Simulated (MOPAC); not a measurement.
**PM3 (COSMO ethanol) run of CH3BrCl2Si (SMILES [SiH3]C(Cl)(Cl)Br)**

What is the adiabatic singlet–triplet gap of CH3BrCl2Si at PM3 (COSMO ethanol)? The job is set up through an ASE script.

The calculation is run with MOPAC 23.2.5.

2 further runs of the same task are left out: 1 that didn't finish, 1 set aside as unsound or not needed.

**1. The structure to begin with**

The species is CH3BrCl2Si (8 atoms), meant as a singlet with charge 0. As SMILES, `[SiH3]C(Cl)(Cl)Br`. The coordinates come from a GFN2-xTB relaxation. The run starts from this shape.

Bond lengths: Si1–C2 1.941 Å, C2–Cl3 1.773 Å, C2–Cl4 1.773 Å, C2–Br5 1.970 Å, Si1–H6 1.458 Å, Si1–H7 1.458 Å, Si1–H8 1.458 Å. Some angles: Si1–C2–Cl3 110.4°, Si1–C2–Cl4 110.5°, Si1–C2–Br5 109.1°, Cl3–C2–Cl4 109.1°, Cl3–C2–Br5 108.9°, Cl4–C2–Br5 108.7°, C2–Si1–H6 104.8°, C2–Si1–H7 104.4°, C2–Si1–H8 105.0°, H6–Si1–H7 114.0°.

**2. A geometry optimisation at PM3 (COSMO ethanol)**

Input file mol.xyz:

```xyz
8

Si    -0.349610    -0.463900     0.895250
C      0.317830     0.340460    -0.739710
Cl     2.059600     0.646940    -0.611610
Cl     0.015750    -0.724240    -2.125360
Br    -0.610880     2.051360    -1.041950
H     -0.042050     0.505720     1.939620
H      0.388900    -1.715050     1.011710
H     -1.779540    -0.641280     0.672050
```

Input file mopac_ase.py:

```python
from ase.calculators.mopac import MOPAC
from ase.optimize import BFGS
from ase.io import read

molecule = read("mol.xyz")
pm = MOPAC(label="job", method="PM3", task="1SCF GRADIENTS EPS=24.9 AUX(PRECISION=6) THREADS=1")
molecule.calc = pm
opt = BFGS(molecule, trajectory="opt.traj")
done = opt.run(fmax=0.05, steps=80)
print("converged:", done)
epot = molecule.get_potential_energy()
print("energy / eV: %.6f" % epot)
print("forces (eV/A):")
for sym, f in zip(molecule.get_chemical_symbols(), molecule.get_forces()):
    print(f"{sym:2s} {f[0]:10.5f} {f[1]:10.5f} {f[2]:10.5f}")
print("dipole (e A):", molecule.get_dipole_moment().round(4))
homo, lumo = pm.get_homo_lumo_levels()
print(f"HOMO {homo:.3f} eV, LUMO {lumo:.3f} eV, gap {lumo - homo:.3f} eV")
print("heat of formation (kcal/mol): %.4f" % (pm.get_final_heat_of_formation() / 0.0433641153))
print("final positions (A):")
for atom in molecule:
    print(f"{atom.symbol:2s} {atom.x:11.6f} {atom.y:11.6f} {atom.z:11.6f}")
```

Started as:

```
export ASE_MOPAC_COMMAND="mopac PREFIX.mop > /dev/null 2>&1"
python mopac_ase.py
```

The program printed:

```text
Step          Energy          fmax
BFGS:    0        -0.028769        1.918470
BFGS:    1        -0.150877        1.444660
BFGS:    2        -0.292495        0.625372
BFGS:    3        -0.309061        0.347697
BFGS:    4        -0.315974        0.269238
BFGS:    5        -0.332996        0.215686
BFGS:    6        -0.334366        0.133951
BFGS:    7        -0.336470        0.111079
BFGS:    8        -0.336955        0.105231
BFGS:    9        -0.338423        0.114790
BFGS:   10        -0.339155        0.093245
BFGS:   11        -0.339906        0.077953
BFGS:   12        -0.340378        0.080464
BFGS:   13        -0.340814        0.072420
BFGS:   14        -0.341240        0.048499
converged: True
energy / eV: -0.341240
forces (eV/A):
Si    0.00307   -0.00044   -0.00169
C     0.03370   -0.03086   -0.01626
Cl   -0.00863   -0.00125    0.00498
Cl   -0.00394   -0.00099    0.01289
Br   -0.02548    0.00628    0.02275
H     0.00680    0.01045   -0.01104
H    -0.00777    0.00964    0.00352
H     0.00225    0.00717   -0.01516
dipole (e A): [ 0.0391 -0.2767  0.1988]
HOMO -10.232 eV, LUMO -0.985 eV, gap 9.247 eV
heat of formation (kcal/mol): -7.8692
final positions (A):
Si   -0.316025   -0.424853    0.815829
C     0.355842    0.284706   -0.741263
Cl    1.998993    0.716012   -0.646341
Cl   -0.005884   -0.635356   -2.125773
Br   -0.544901    1.953858   -1.045340
H    -0.051415    0.493340    1.964384
H     0.351065   -1.735581    1.085064
H    -1.787676   -0.652116    0.693440
```

The calculator wrote job.mop:

```
PM3 1SCF GRADIENTS EPS=24.9 AUX(PRECISION=6) THREADS=1 DISP RELSCF=0.0001 
Title: ASE calculation

 Si -0.31602456167179227 1 -0.42485265996451616 1 0.8158294115741509 1
 C  0.3558422025815041 1 0.28470596860618375 1 -0.7412632488755753 1
 Cl 1.9989932751952617 1 0.7160119887207862 1 -0.6463409388542104 1
 Cl -0.005884173773505405 1 -0.6353563194229586 1 -2.12577278604291 1
 Br -0.5449010072096498 1 1.953857783807742 1 -1.0453403718211598 1
 H  -0.05141497434257764 1 0.4933400538594134 1 1.9643836220913133 1
 H  0.35106541555208187 1 -1.7355810725961436 1 1.0850639179000237 1
 H  -1.78767617105801 1 -0.6521157486593423 1 0.6934404126585574 1
```

Run time: 1.6 s. Hardware: 1 thread of Arm Neoverse N1, shared host.

The path in brief:

| step | energy from the first frame kept (eV) | largest force (eV/Å) |
| --- | --- | --- |
| 0 | 0.0000 | 1.9185 |
| 1 | -0.1221 | 1.4447 |
| 2 | -0.2637 | 0.6254 |
| 3 | -0.2803 | 0.3477 |
| 4 | -0.2872 | 0.2692 |
| 5 | -0.3042 | 0.2157 |
| 6 | -0.3056 | 0.1340 |
| 7 | -0.3077 | 0.1111 |
| 8 | -0.3082 | 0.1052 |
| 9 | -0.3097 | 0.1148 |
| 10 | -0.3104 | 0.0932 |
| 11 | -0.3111 | 0.0780 |
| 12 | -0.3116 | 0.0805 |
| 13 | -0.3120 | 0.0724 |
| 14 | -0.3125 | 0.0485 |

After the run. Bond lengths: Si1–C2 1.838 Å, C2–Cl3 1.701 Å, C2–Cl4 1.701 Å, C2–Br5 1.921 Å, Si1–H6 1.494 Å, Si1–H7 1.495 Å, Si1–H8 1.494 Å. Some angles: Si1–C2–Cl3 113.8°, Si1–C2–Cl4 113.8°, Si1–C2–Br5 107.3°, Cl3–C2–Cl4 112.8°, Cl3–C2–Br5 104.0°, Cl4–C2–Br5 104.0°, C2–Si1–H6 110.4°, C2–Si1–H7 109.1°, C2–Si1–H8 110.4°, H6–Si1–H7 108.7°.

**3. The triplet**

Input file mopac_ase.py:

```python
from ase.calculators.mopac import MOPAC
from ase.optimize import BFGS
from ase import Atoms

molecule = Atoms(
    ['Si', 'C', 'Cl', 'Cl', 'Br', 'H', 'H', 'H'],
    positions=[
        [-0.349610, -0.463900, 0.895250],
        [0.317830, 0.340460, -0.739710],
        [2.059600, 0.646940, -0.611610],
        [0.015750, -0.724240, -2.125360],
        [-0.610880, 2.051360, -1.041950],
        [-0.042050, 0.505720, 1.939620],
        [0.388900, -1.715050, 1.011710],
        [-1.779540, -0.641280, 0.672050],
    ],
)
pm = MOPAC(label="job", method="PM3", task="1SCF GRADIENTS EPS=24.9 THREADS=1 AUX(PRECISION=6) UHF TRIPLET")
molecule.calc = pm
opt = BFGS(molecule, trajectory="opt.traj")
done = opt.run(fmax=0.05, steps=80)
print("converged:", done)
e = molecule.get_potential_energy()
print("energy / eV: %.6f" % e)
print("forces (eV/A):")
for sym, f in zip(molecule.get_chemical_symbols(), molecule.get_forces()):
    print(f"{sym:2s} {f[0]:10.5f} {f[1]:10.5f} {f[2]:10.5f}")
print("final positions (A):")
for atom in molecule:
    print(f"{atom.symbol:2s} {atom.x:11.6f} {atom.y:11.6f} {atom.z:11.6f}")
```

Started as:

```
export ASE_MOPAC_COMMAND="mopac PREFIX.mop > /dev/null 2>&1"
python mopac_ase.py
```

The program printed:

```text
Step          Energy          fmax
BFGS:    0         2.413140        2.616451
BFGS:    1         2.201972        2.006670
BFGS:    2         1.718754        2.560072
BFGS:    3         2.038111        5.340907
BFGS:    4         1.518535        1.331055
BFGS:    5         1.444984        1.155734
BFGS:    6         1.302226        0.568675
BFGS:    7         1.275703        0.382840
BFGS:    8         1.267686        0.395801
BFGS:    9         1.154254        1.020376
BFGS:   10         1.115239        1.047005
BFGS:   11         1.060916        0.675457
BFGS:   12         1.033034        0.599211
BFGS:   13         1.003638        0.618104
BFGS:   14         0.969565        1.641759
BFGS:   15         0.899770        0.743774
BFGS:   16         0.867695        0.656382
BFGS:   17         0.819711        0.930998
BFGS:   18         0.796549        0.668030
BFGS:   19         0.768492        0.408942
BFGS:   20         0.736436        0.552754
BFGS:   21         0.687543        0.681613
BFGS:   22         0.650008        0.723529
BFGS:   23         0.635213        0.375531
BFGS:   24         0.624917        0.292393
BFGS:   25         0.615200        0.230537
BFGS:   26         0.605911        0.209114
BFGS:   27         0.599357        0.242809
BFGS:   28         0.587896        0.252081
BFGS:   29         0.580541        0.187455
BFGS:   30         0.576815        0.112288
BFGS:   31         0.575671        0.056084
BFGS:   32         0.575520        0.041068
converged: True
energy / eV: 0.575520
forces (eV/A):
Si    0.01952   -0.02518   -0.01258
C    -0.02048   -0.00080    0.00441
Cl   -0.00904    0.00905    0.01319
Cl    0.00456   -0.01286   -0.01983
Br    0.00354    0.01259   -0.00808
H    -0.02404   -0.00549   -0.01140
H     0.01571   -0.00578    0.00652
H     0.01024    0.02847    0.02777
final positions (A):
Si   -0.226910   -0.528973    0.882278
C     0.600763    0.022520   -0.601535
Cl    2.111981    0.552138   -0.560642
Cl   -0.187459   -0.130576   -2.049172
Br   -0.931824    2.201215   -1.597842
H    -0.000960    0.435140    2.004697
H     0.328155   -1.857959    1.289350
H    -1.693747   -0.693495    0.632864
```

The calculator wrote job.mop:

```
PM3 1SCF GRADIENTS EPS=24.9 THREADS=1 AUX(PRECISION=6) UHF TRIPLET DISP RELSCF=0.0001 
Title: ASE calculation

 Si -0.22691033902014196 1 -0.5289731265291544 1 0.8822784012432494 1
 C  0.6007632284024844 1 0.022520108975217272 1 -0.6015346570582838 1
 Cl 2.111981376868192 1 0.5521380642952386 1 -0.5606415972729929 1
 Cl -0.1874586743972346 1 -0.1305763926121648 1 -2.0491716676549743 1
 Br -0.9318235866828722 1 2.2012146878887804 1 -1.5978416811744978 1
 H  -0.0009600138419727232 1 0.43514004371301784 1 2.0046974767964914 1
 H  0.32815483278137214 1 -1.8579587816945224 1 1.2893496690124229 1
 H  -1.693746828358806 1 -0.6934946714113367 1 0.632864025538389 1
```

Run time: 4.5 s. Hardware: 1 thread of Arm Neoverse N1, shared host.

The path in brief:

| step | energy from the first frame kept (eV) | largest force (eV/Å) |
| --- | --- | --- |
| 0 | 0.0000 | 2.6165 |
| 2 | -0.6944 | 2.5601 |
| 4 | -0.8946 | 1.3311 |
| 6 | -1.1109 | 0.5687 |
| 8 | -1.1455 | 0.3958 |
| 10 | -1.2979 | 1.0470 |
| 12 | -1.3801 | 0.5992 |
| 14 | -1.4436 | 1.6418 |
| 16 | -1.5454 | 0.6564 |
| 18 | -1.6166 | 0.6680 |
| 20 | -1.6767 | 0.5528 |
| 22 | -1.7631 | 0.7235 |
| 24 | -1.7882 | 0.2924 |
| 26 | -1.8072 | 0.2091 |
| 28 | -1.8252 | 0.2521 |
| 30 | -1.8363 | 0.1123 |
| 32 | -1.8376 | 0.0411 |

After the run. Bond lengths: Si1–C2 1.786 Å, C2–Cl3 1.602 Å, C2–Cl4 1.655 Å, Cl4–Br5 2.489 Å, Si1–H6 1.497 Å, Si1–H7 1.497 Å, Si1–H8 1.497 Å. Angles: Si1–C2–Cl3 121.2°, Si1–C2–Cl4 118.5°, Cl3–C2–Cl4 120.1°, C2–Cl4–Br5 84.1°, C2–Si1–H6 110.7°, C2–Si1–H7 109.2°, C2–Si1–H8 110.5°, H6–Si1–H7 108.2°, H6–Si1–H8 110.1°, H7–Si1–H8 108.1°.

**4. Results**

Level: PM3 (COSMO ethanol).

| quantity | value |
| --- | --- |
| singlet: total energy at the end | -44.98381 Eh |
| singlet: dipole moment | 1.65 D |
| singlet: HOMO energy | -10.23 eV |
| singlet: LUMO energy | -0.98 eV |
| singlet: HOMO–LUMO gap | 9.25 eV |
| singlet: heat of formation | -7.9 kcal/mol |
| triplet: total energy at the end | -44.95012 Eh |
| triplet: dipole moment | 5.26 D |
| triplet: HOMO energy (over α and β) | -8.86 eV |
| triplet: heat of formation | 13.3 kcal/mol |
| triplet: ⟨S²⟩ | 2.019 |
| adiabatic energy of the triplet above the singlet (no zero-point term) | 0.917 eV |

The adiabatic energy of the triplet above the singlet (no zero-point term) is 0.92 eV (88.5 kJ/mol). The second species lost a bond as it relaxed, so this leads to another structure. The optimisation (singlet) took 14 steps and changed the energy by -0.312 eV. The optimisation (triplet) took 32 steps and changed the energy by -1.838 eV.
